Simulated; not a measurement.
# A two-dimensional sheet of AlN of the honeycomb type: a line through an energy map

One line of a two-coordinate grid on a two-dimensional sheet of AlN of the honeycomb type (2 atoms in the cell): lattice constant a of the sheet (both vectors scaled alike) is varied, at buckling: height of Al1 above N2 = 0.714 Å.

Program: an electronic-structure code. Level of theory: DFT PBE, scalar-relativistic, plane waves, PAW. These are calculated values, not measurements.

28 further runs of the same task are left out: 28 set aside as unsound or not needed. Runs told in other sessions of the task aren't counted.

## (1) The starting structure

It takes space group P3m1 (No. 156, trigonal). The conventional cell has a = 2.931 Å, b = 2.931 Å, c = 28.000 Å, α = 90.00°, β = 90.00°, γ = 120.00°. Al (site symmetry 3m) has 3 N at 1.84 Å in its first shell of neighbours. Around N (site symmetry 3m) lie 3 Al at 1.84 Å.

Coordinates:

```
Al N
1.0
     2.93100    0.00000    0.00000
    -1.46550    2.53832    0.00000
     0.00000    0.00000   28.00000
Al N
1 1
Direct
  0.33333 0.66667 0.51275
  0.66667 0.33333 0.48725
```

This is the geometry of the first run shown, built on a cell relaxed beforehand with the same method.

## (2) The scan

Atoms count from 1 in the order of the input.

The lattice constant and the buckling of a sheet are varied, nothing relaxed.

- lattice constant a of the sheet (both vectors scaled alike): 8 values from 2.931 to 3.283 Å
- buckling: height of Al1 above N2: 8 values from 0.000 to 1.000 Å

Nothing else is relaxed. Points are written as (first, second).

## (3) The run at (2.931 Å, 0.714 Å)

Along c the cell is not periodic, so the sheet has no images above or below.

Contents of input.yaml:

```yaml
crystal:
  lattice:
    - [2.931, 0.0, 0.0]
    - [-1.4655, 2.5383204585, 0.0]
    - [0.0, 0.0, 28.0]
  atoms:
    - { symbol: Al, position: [0.3333333333, 0.6666666667, 0.51275] }
    - { symbol: "N", position: [0.6666666667, 0.3333333333, 0.48725] }
  periodic: [true, true, false]
basis:
  ecutwfc: 420
kpoints:
  mp_grid: { grid: [9, 9, 1] }
hamiltonian:
  xc: pbe
  pseudopotentials: { kind: paw, paw: { folder: soft_1 } }
scf:
  occupations: { method: gaussian, width: 0.02 }
output:
  forces: true
  stress: true
  eigenvalues: true
```

Run with:

```sh
$ dft run input.yaml --threads 1 --pin off --max-ram 3072MiB --backend cpu --events-out ev --progress --plain --runs-dir out
```

The log of the run, cut to the lines that bear on the results:

```text
Warning: RAYON_NUM_THREADS=1 ignored (pool sized by the plan → 1); use --threads N
[...]
Pseudopotentials: kind: paw
Pseudopotential: Al, paw, valence charge 3, recommended cutoff 420 eV (normal), <dir>
Pseudopotential: N, paw, valence charge 5, recommended cutoff 420 eV (normal), <dir>
Functional definition: PBE
[...]
Crystal: 2 atoms, lattice volume = 208.315 Å³
Basis set: ecut = 420 eV, 4029 PW (Γ), exchange–correlation on 40×40×384 points (8 copies of the dense FFT grid, shifted against one another)
Bands: 8, of which v1, the nominal top of the filled ones, is band 4 counted from 1 (3 counted from 0)
Symmetry: 6 space group operations
Space group: P3m1 (ITA 156), of the structure as read, at distance tolerance 5.9e-5 Å
k-points: 12 of 81 (time reversal used)
[...]
SCF iter   1: F=—  HF=-925.799294 eV  |F-HF|=—  |Δ(HF+E_count)|=         —  Δρ=6.38e-2  dr2=1.87e1  ethr=3.10e-3  ⟨swp⟩=11.7  Hψ=1313  notcnv=0
[...]
SCF iter  15: F=-921.622795 eV  HF=-921.622795 eV  |F-HF|=2.27e-10  |Δ(HF+E_count)|=   4.71e-9  Δρ=1.86e-7  dr2=8.02e-11  ethr=2.03e-11  ⟨swp⟩=5.0  Hψ=490  notcnv=0
[...]
SCF converged after 15 iterations
an eigenvalue changed by more than its tolerance at an iteration that met the thresholds in force, so the SCF went on 1 time: the last check found none over its tolerance
Free energy (F): -921.622795 eV
[...]
E sigma→0 (E₀):  -921.622795 eV
Fermi energy:    -4.902060 eV
[...]
--- Forces (eV/Å), atoms counted from 1 ---
  atom   1  Al    -0.00000000     0.00000000    -3.75751642
  atom   2  N      0.00000000    -0.00000000     3.75750690
[...]
--- 2D stress c σ (N/m, compression-positive) ---
        7.600857       0.000000       0.000000
        0.000000       7.600857       0.000000
        0.000000       0.000000       0.000000
  P = ½ c Tr σ = 7.6009 N/m
--- Band table (eV; the first three rows and the last of 12) ---
  k-point 0: bands = ["-19.5358", "-9.4131", "-5.0678", "-5.0678", "-4.7372", "-2.1149 (-2.1496°)", "-1.3868", "-0.1646"]
[...]
  ° read free of the cell's end (the report's vacuum.weakly_bound_levels)
```

Wall time 4.5 s (1 thread of Arm Neoverse V2, shared host); peak memory 0.35 GiB.

This gives gap on the mesh 0.33 eV (a mesh can miss band crossings, so it may be none).

## (4) Point (2.982 Å, 0.714 Å)

Changes to input.yaml since step 3:

```diff
@@ -2,4 +2,4 @@
   lattice:
-    - [2.931, 0.0, 0.0]
-    - [-1.4655, 2.5383204585, 0.0]
+    - [2.982, 0.0, 0.0]
+    - [-1.491, 2.5824877541, 0.0]
     - [0.0, 0.0, 28.0]
```

Run with:

```sh
$ dft run input.yaml --threads 1 --pin off --max-ram 3072MiB --backend cpu --events-out ev --progress --plain --runs-dir out
```

The log of the run, cut to the lines that bear on the results:

```text
Warning: RAYON_NUM_THREADS=1 ignored (pool sized by the plan → 1); use --threads N
[...]
[... 4 set-up lines as earlier in the session ...]
[...]
Crystal: 2 atoms, lattice volume = 215.627 Å³
Basis set: ecut = 420 eV, 4077 PW (Γ), exchange–correlation on 40×40×384 points (8 copies of the dense FFT grid, shifted against one another)
Bands: 8, of which v1, the nominal top of the filled ones, is band 4 counted from 1 (3 counted from 0)
[... 1 set-up line as earlier in the session ...]
Space group: P3m1 (ITA 156), of the structure as read, at distance tolerance 6.0e-5 Å
k-points: 12 of 81 (time reversal used)
[...]
SCF iter   1: F=—  HF=-925.699198 eV  |F-HF|=—  |Δ(HF+E_count)|=         —  Δρ=6.16e-2  dr2=1.81e1  ethr=3.10e-3  ⟨swp⟩=11.7  Hψ=1311  notcnv=0
[...]
SCF iter  14: F=-921.718233 eV  HF=-921.718233 eV  |F-HF|=6.50e-8  |Δ(HF+E_count)|=   2.43e-7  Δρ=5.01e-6  dr2=9.60e-8  ethr=1.25e-9  ⟨swp⟩=13.7  Hψ=1098  notcnv=0
[...]
SCF converged after 14 iterations
Free energy (F): -921.718233 eV
[...]
E sigma→0 (E₀):  -921.718233 eV
Fermi energy:    -4.915011 eV
[...]
--- Forces (eV/Å), atoms counted from 1 ---
  atom   1  Al    -0.00000000    -0.00000000    -3.99940342
  atom   2  N     -0.00000000     0.00000000     3.99990332
[...]
--- 2D stress c σ (N/m, compression-positive) ---
        4.201295       0.000000       0.000000
        0.000000       4.201295       0.000000
        0.000000       0.000000       0.000000
  P = ½ c Tr σ = 4.2013 N/m
--- Band table (eV; the first three rows and the last of 12) ---
  k-point 0: bands = ["-19.3617", "-9.2778", "-5.1674", "-5.1674", "-4.6631", "-2.0739 (-2.1084°?)", "-1.3546", "-0.1321"]
[...]
  ° read free of the cell's end (the report's vacuum.weakly_bound_levels)
  °? not known for the slab's own: over its row's bound_up_to_ev there, or no deeper under its free states than its continued_xc_part_ev in size
```

Run time: 4.1 s. Hardware: 1 thread of Arm Neoverse V2, shared host; peak memory 0.35 GiB.

Read from this run: gap on the mesh 0.50 eV (a mesh can miss band crossings, so it may be none).

## (5) The run at (3.032 Å, 0.714 Å)

Changes to input.yaml since step 4:

```diff
@@ -2,4 +2,4 @@
   lattice:
-    - [2.982, 0.0, 0.0]
-    - [-1.491, 2.5824877541, 0.0]
+    - [3.032, 0.0, 0.0]
+    - [-1.516, 2.6257890243, 0.0]
     - [0.0, 0.0, 28.0]
@@ -22 +22,5 @@
   eigenvalues: true
+  write_density: true
+  write_potential: true
+  elf: true
+  volumetric_format: npy
```

Run with:

```sh
$ dft run input.yaml --threads 1 --pin off --max-ram 3072MiB --backend cpu --events-out ev --progress --plain --runs-dir out
```

The log of the run, cut to the lines that bear on the results:

```text
[...]
SCF converged after 16 iterations
an eigenvalue changed by more than its tolerance at an iteration that met the thresholds in force, so the SCF went on 2 times, its first undamped step at iteration 15: the last check found none over its tolerance
Free energy (F): -921.762575 eV
[...]
E sigma→0 (E₀):  -921.762575 eV
Fermi energy:    -4.927488 eV
[...]
--- Forces (eV/Å), atoms counted from 1 ---
  atom   1  Al    -0.00000000    -0.00000000    -4.17517346
  atom   2  N      0.00000000     0.00000000     4.17497726
[...]
--- 2D stress c σ (N/m, compression-positive) ---
        1.336745      -0.000000       0.000000
        0.000000       1.336745       0.000000
        0.000000       0.000000       0.000000
  P = ½ c Tr σ = 1.3367 N/m
--- Band table (eV; the first three rows and the last of 12) ---
  k-point 0: bands = ["-19.1998", "-9.1524", "-5.2576", "-5.2576", "-4.5978", "-2.0317 (-2.0632°)", "-1.3140", "-0.1205"]
[...]
  ° read free of the cell's end (the report's vacuum.weakly_bound_levels)
```

It took 6.7 s on 1 thread of Arm Neoverse V2, shared host; peak memory 0.38 GiB.

From the log: gap on the mesh 0.66 eV (a mesh can miss band crossings, so it may be none).

Plane-averaged electrostatic potential energy of an electron across the slab, counted from the valence-band top:

z (Å), V (eV) and a bar:
```
     7.88       7.25 ##############################
     8.17       7.25 ##############################
     8.46       7.25 ##############################
     8.75       7.25 ##############################
     9.04       7.25 ##############################
     9.33       7.25 ##############################
     9.62       7.25 ##############################
     9.92       7.25 ##############################
    10.21       7.25 ##############################
    10.50       7.25 ##############################
    10.79       7.25 ##############################
    11.08       7.25 ##############################
    11.38       7.24 ##############################
    11.67       7.22 ##############################
    11.96       7.17 ##############################
    12.25       7.02 ##############################
    12.54       6.62 #############################
    12.83       5.52 ###########################
    13.12       1.68 ####################
    13.42      -4.25 ########
    13.71      -8.75 
    14.00      -7.84 ##
    14.29      -3.91 #########
    14.58      -3.67 ##########
    14.88      -3.99 #########
    15.17      -1.74 #############
    15.46       0.77 ##################
    15.75       2.02 ####################
    16.04       2.66 #####################
    16.33       2.97 ######################
    16.62       3.13 ######################
    16.92       3.20 ######################
    17.21       3.24 ######################
    17.50       3.25 #######################
    17.79       3.26 #######################
    18.08       3.26 #######################
    18.38       3.26 #######################
    18.67       3.27 #######################
    18.96       3.27 #######################
    19.25       3.27 #######################
    19.54       3.27 #######################
    19.83       3.27 #######################
    20.12       3.27 #######################
```

Density in a lattice plane of the grid's cell (edges 3.03 and 28.00 Å, at 0.333 of the third edge), which holds N.

Ten even steps from '0' (0.00 e/Å³) to '9' (2.50 e/Å³):
```
000000
000000
000000
000000
000000
000000
000000
000000
000000
101696
000000
000000
000000
000000
000000
000000
000000
000000
000000
000000
```
Columns run along the first of these edges and rows up along the second, over one cell in 6 and 20 even steps from the bottom left corner. Atoms in the plane (fractional): N at (0.67, 0.49).

ELF in the same plane.

Ten even steps from ' ' (0.00) to '@' (0.81):
```
            
            
            
            
            
            
            
            
**++****++**
%%::%%@@==@@
::  ::##%%##
            
            
            
            
            
            
            
            
            
```
Columns run along the first of these edges and rows up along the second, over one cell in 6 and 20 even steps from the bottom left corner. Atoms in the plane (fractional): N at (0.67, 0.49).

Both are smooth fields of the valence electrons: close to the nuclei they are not physical.

The highest ELF values outside the cores: 0.90 beside N, off the lines to its neighbours, 0.7 Å from N; 0.69 beside Al, off the lines to its neighbours, 1.1 Å from Al.

## (6) Changing settings: xc_grid 3, xc revpbe, ecutwfc left out

Changes to input.yaml since step 5:

```diff
@@ -10,3 +10,3 @@
 basis:
-  ecutwfc: 420
+  xc_grid: 3
 kpoints:
@@ -14,3 +14,3 @@
 hamiltonian:
-  xc: pbe
+  xc: revpbe
   pseudopotentials: { kind: paw, paw: { folder: soft_1 } }
@@ -20,7 +20,3 @@
   forces: true
+  eigenvalues: true
   stress: true
-  eigenvalues: true
-  write_density: true
-  write_potential: true
-  elf: true
-  volumetric_format: npy
```

Run with:

```sh
$ dft run input.yaml --threads 1 --pin off --max-ram 3072MiB --backend cpu --events-out ev --progress --plain --runs-dir out
```

The log of the run, cut to the lines that bear on the results:

```text
Warning: RAYON_NUM_THREADS=1 ignored (pool sized by the plan → 1); use --threads N
[...]
[... 3 set-up lines as earlier in the session ...]
Functional definition: revPBE
[...]
Crystal: 2 atoms, lattice volume = 222.919 Å³
Basis set: ecut = 420 eV, 4305 PW (Γ), exchange–correlation on 72×72×576 points (27 copies of the dense FFT grid, shifted against one another)
Bands: 8, of which v1, the nominal top of the filled ones, is band 4 counted from 1 (3 counted from 0)
[... 1 set-up line as earlier in the session ...]
Space group: P3m1 (ITA 156), of the structure as read, at distance tolerance 6.1e-5 Å
k-points: 12 of 81 (time reversal used)
[...]
SCF iter   1: F=—  HF=-928.810868 eV  |F-HF|=—  |Δ(HF+E_count)|=         —  Δρ=5.94e-2  dr2=1.77e1  ethr=3.10e-3  ⟨swp⟩=11.3  Hψ=1261  notcnv=0
[...]
SCF converged after 16 iterations
an eigenvalue changed by more than its tolerance at an iteration that met the thresholds in force, so the SCF went on 2 times, its first undamped step at iteration 14: the last check found none over its tolerance
Free energy (F): -925.055430 eV
[...]
E sigma→0 (E₀):  -925.055430 eV
Fermi energy:    -4.812253 eV
[...]
--- Forces (eV/Å), atoms counted from 1 ---
  atom   1  Al    -0.00000000    -0.00000000    -4.03786231
  atom   2  N      0.00000000     0.00000000     4.03787887
[...]
--- 2D stress c σ (N/m, compression-positive) ---
        2.132212       0.000000       0.000000
        0.000000       2.132212       0.000000
        0.000000       0.000000       0.000000
  P = ½ c Tr σ = 2.1322 N/m
--- Band table (eV; the first three rows and the last of 12) ---
  k-point 0: bands = ["-19.1399", "-9.0536", "-5.1553", "-5.1553", "-4.4696", "-2.0538 (-2.0782°)", "-1.3009", "-0.0838"]
[...]
  ° read free of the cell's end (the report's vacuum.weakly_bound_levels)
```

Run time: 6.2 s. Hardware: 1 thread of Arm Neoverse V2, shared host; peak memory 0.45 GiB.

| run | ending | energy change | gap (eV) | force (eV/Å) | cycles | time |
| --- | --- | --- | --- | --- | --- | --- |
| step 5 | converged | - | 0.66 | 4.18 | 16 | 6.7 s |
| variant | converged | not comparable | 0.69 | 4.04 | 16 | 6.2 s |

Total energies don't compare across a change of functional; the gap on the mesh goes from 0.66 to 0.69 eV and the largest force goes from 4.18 to 4.04 eV/Å. The numerical grids changed too.

## (7) The run at (3.082 Å, 0.714 Å)

Changes to input.yaml since step 5:

```diff
@@ -2,4 +2,4 @@
   lattice:
-    - [3.032, 0.0, 0.0]
-    - [-1.516, 2.6257890243, 0.0]
+    - [3.082, 0.0, 0.0]
+    - [-1.541, 2.6690902944, 0.0]
     - [0.0, 0.0, 28.0]
@@ -22,5 +22 @@
   eigenvalues: true
-  write_density: true
-  write_potential: true
-  elf: true
-  volumetric_format: npy
```

Run with:

```sh
$ dft run input.yaml --threads 1 --pin off --max-ram 3072MiB --backend cpu --events-out ev --progress --plain --runs-dir out
```

The log of the run, cut to the lines that bear on the results:

```text
[...]
SCF converged after 15 iterations
an eigenvalue changed by more than its tolerance at an iteration that met the thresholds in force, so the SCF went on 1 time: the last check found none over its tolerance
Free energy (F): -921.763797 eV
[...]
E sigma→0 (E₀):  -921.763797 eV
Fermi energy:    -4.939472 eV
[...]
--- Forces (eV/Å), atoms counted from 1 ---
  atom   1  Al    -0.00000000    -0.00000000    -4.29728308
  atom   2  N      0.00000000     0.00000000     4.29727822
[...]
--- 2D stress c σ (N/m, compression-positive) ---
       -1.117498       0.000000       0.000000
        0.000000      -1.117498       0.000000
        0.000000       0.000000       0.000000
  P = ½ c Tr σ = -1.1175 N/m
--- Band table (eV; the first three rows and the last of 12) ---
  k-point 0: bands = ["-19.0458", "-9.0337", "-5.3397", "-5.3397", "-4.5396", "-1.9933 (-2.0218°)", "-1.2742", "-0.1013"]
[...]
  ° read free of the cell's end (the report's vacuum.weakly_bound_levels)
```

Wall time 6.1 s (1 thread of Arm Neoverse V2, shared host); peak memory 0.38 GiB.

This gives gap on the mesh 0.80 eV; ionisation potential 3.40 eV (top face), 7.28 eV (bottom face); electron affinity 2.60 eV (top face), 6.48 eV (bottom face).

## (8) Point (3.132 Å, 0.714 Å)

Changes to input.yaml since step 7:

```diff
@@ -2,4 +2,4 @@
   lattice:
-    - [3.082, 0.0, 0.0]
-    - [-1.541, 2.6690902944, 0.0]
+    - [3.132, 0.0, 0.0]
+    - [-1.566, 2.7123915646, 0.0]
     - [0.0, 0.0, 28.0]
```

Run with:

```sh
$ dft run input.yaml --threads 1 --pin off --max-ram 3072MiB --backend cpu --events-out ev --progress --plain --runs-dir out
```

The log of the run, cut to the lines that bear on the results:

```text
[...]
SCF converged after 15 iterations
an eigenvalue changed by more than its tolerance at an iteration that met the thresholds in force, so the SCF went on 1 time: the last check found none over its tolerance
Free energy (F): -921.726952 eV
[...]
E sigma→0 (E₀):  -921.726952 eV
Fermi energy:    -4.950854 eV
[...]
--- Forces (eV/Å), atoms counted from 1 ---
  atom   1  Al    -0.00000000    -0.00000000    -4.37378854
  atom   2  N     -0.00000000     0.00000000     4.37379003
[...]
--- 2D stress c σ (N/m, compression-positive) ---
       -3.207847       0.000000       0.000000
        0.000000      -3.207847       0.000000
        0.000000       0.000000       0.000000
  P = ½ c Tr σ = -3.2078 N/m
--- Band table (eV; the first three rows and the last of 12) ---
  k-point 0: bands = ["-18.8988", "-8.9211", "-5.4137", "-5.4137", "-4.4883", "-1.9595 (-1.9842°)", "-1.2465", "-0.1080"]
[...]
  ° read free of the cell's end (the report's vacuum.weakly_bound_levels)
```

It took 5 s on 1 thread of Arm Neoverse V2, shared host; peak memory 0.38 GiB.

This gives gap on the mesh 0.93 eV; ionisation potential 3.52 eV (top face), 7.31 eV (bottom face); electron affinity 2.60 eV (top face), 6.38 eV (bottom face).

## (9) Point (3.183 Å, 0.714 Å)

Changes to input.yaml since step 8:

```diff
@@ -2,4 +2,4 @@
   lattice:
-    - [3.132, 0.0, 0.0]
-    - [-1.566, 2.7123915646, 0.0]
+    - [3.183, 0.0, 0.0]
+    - [-1.5915, 2.7565588602, 0.0]
     - [0.0, 0.0, 28.0]
```

Run with:

```sh
$ dft run input.yaml --threads 1 --pin off --max-ram 3072MiB --backend cpu --events-out ev --progress --plain --runs-dir out
```

The log of the run, cut to the lines that bear on the results:

```text
[...]
SCF converged after 13 iterations
Free energy (F): -921.654935 eV
[...]
E sigma→0 (E₀):  -921.654935 eV
Fermi energy:    -4.962068 eV
[...]
--- Forces (eV/Å), atoms counted from 1 ---
  atom   1  Al    -0.00000000    -0.00000000    -4.41120857
  atom   2  N      0.00000000     0.00000000     4.41115308
[...]
--- 2D stress c σ (N/m, compression-positive) ---
       -5.009015       0.000000       0.000000
       -0.000000      -5.009015       0.000000
        0.000000       0.000000       0.000000
  P = ½ c Tr σ = -5.0090 N/m
--- Band table (eV; the first three rows and the last of 12) ---
  k-point 0: bands = ["-18.7553", "-8.8118", "-5.4812", "-5.4812", "-4.4432", "-1.9317 (-1.9523°)", "-1.2211", "-0.1144"]
[...]
  ° read free of the cell's end (the report's vacuum.weakly_bound_levels)
```

It took 5 s on 1 thread of Arm Neoverse V2, shared host; peak memory 0.38 GiB.

From the log: gap on the mesh 1.04 eV; ionisation potential 3.64 eV (top face), 7.32 eV (bottom face); electron affinity 2.60 eV (top face), 6.28 eV (bottom face).

## (10) Grid point (3.233 Å, 0.714 Å)

Changes to input.yaml since step 9:

```diff
@@ -2,4 +2,4 @@
   lattice:
-    - [3.183, 0.0, 0.0]
-    - [-1.5915, 2.7565588602, 0.0]
+    - [3.233, 0.0, 0.0]
+    - [-1.6165, 2.7998601304, 0.0]
     - [0.0, 0.0, 28.0]
```

Run with:

```sh
$ dft run input.yaml --threads 1 --pin off --max-ram 3072MiB --backend cpu --events-out ev --progress --plain --runs-dir out
```

The log of the run, cut to the lines that bear on the results:

```text
[...]
SCF converged after 14 iterations
an eigenvalue changed by more than its tolerance at an iteration that met the thresholds in force, so the SCF went on 1 time: the last check found none over its tolerance
Free energy (F): -921.554828 eV
[...]
E sigma→0 (E₀):  -921.554828 eV
Fermi energy:    -4.973042 eV
[...]
--- Forces (eV/Å), atoms counted from 1 ---
  atom   1  Al     0.00000000     0.00000000    -4.41352901
  atom   2  N     -0.00000000     0.00000000     4.41352142
[...]
--- 2D stress c σ (N/m, compression-positive) ---
       -6.489985      -0.000000       0.000000
       -0.000000      -6.489985      -0.000000
        0.000000       0.000000       0.000000
  P = ½ c Tr σ = -6.4900 N/m
--- Band table (eV; the first three rows and the last of 12) ---
  k-point 0: bands = ["-18.6208", "-8.7101", "-5.5401", "-5.5401", "-4.4062", "-1.9061 (-1.9225°)", "-1.1968", "-0.1536"]
[...]
  ° read free of the cell's end (the report's vacuum.weakly_bound_levels)
```

Wall time 5 s (1 thread of Arm Neoverse V2, shared host); peak memory 0.38 GiB.

From the log: gap on the mesh 1.13 eV; ionisation potential 3.75 eV (top face), 7.33 eV (bottom face); electron affinity 2.62 eV (top face), 6.20 eV (bottom face).

(Part 1 of 2 ends here.)
